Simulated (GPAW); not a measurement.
Runs of GPAW 26.7.0 on GaSn. The structure is orthorhombic, space group Fmmm (No. 69). Conventional cell: a = 5.459 Å, b = 5.806 Å, c = 6.196 Å, α = 90.00°, β = 90.00°, γ = 90.00°. Ga (site symmetry mmm) is surrounded by 6 Sn at 2.73 to 3.10 Å. Sn (site symmetry mmm) has 6 Ga at 2.73 to 3.10 Å as nearest neighbours. The cell was built by a generator and needn't be a form met in nature.

```tsv
level	potentials or basis	cell	target pressure	eigensolver	gap on the mesh (eV)	pressure (GPa)	relaxed volume (Å³/atom)
PBEsol	PAW data sets generated in the run's folder for this functional, pw	relaxed to 30 GPa	30 GPa	-	none	30.0	-
PBEsol	PAW data sets generated in the run's folder for this functional, pw	relaxed to 20 GPa	20 GPa	-	none	20.0	-
revPBE	the program's PAW data sets (release 1.2.1) made for this functional, pw	relaxed	-	-	none	0.0	24.97
LDA	the program's PAW data sets (release 1.2.1) made for this functional, pw	relaxed	-	-	none	0.0	22.33
BLYP	PAW data sets generated in the run's folder for this functional, pw	relaxed	-	davidson	none	0.0	(a)
```

Alike in all rows: task relaxation of cell and atoms; no spin polarisation; k mesh 8 × 8 × 8; cutoff (eV) 600; smearing fermi-dirac 0.05 eV.

Q: Estimate the missing entries.

A: (a) 26.87.

Caveats: the real-space grid changes only in steps as the cell moves; the volume moved by over 15 % at a fixed basis, so the end points are rough (some runs).

A k mesh can miss the band edges, and the runs leave out spin-orbit coupling on Ga, Sn.

A gap of «none» marks a metal or a gap under the smearing width.

Runs at the PBE level aren't shown here.

Wall-clock times with 2 atoms in the input: revPBE cell relaxation, 4.6 min; PBEsol cell relaxation (2 runs), 4.9 to 6.2 min each; LDA cell relaxation, 5.6 min; BLYP cell relaxation, 6 min. They ran on one thread of Arm Neoverse V1. The times give a sense of scale, and aren't a controlled comparison. The hosts were shared with other jobs.
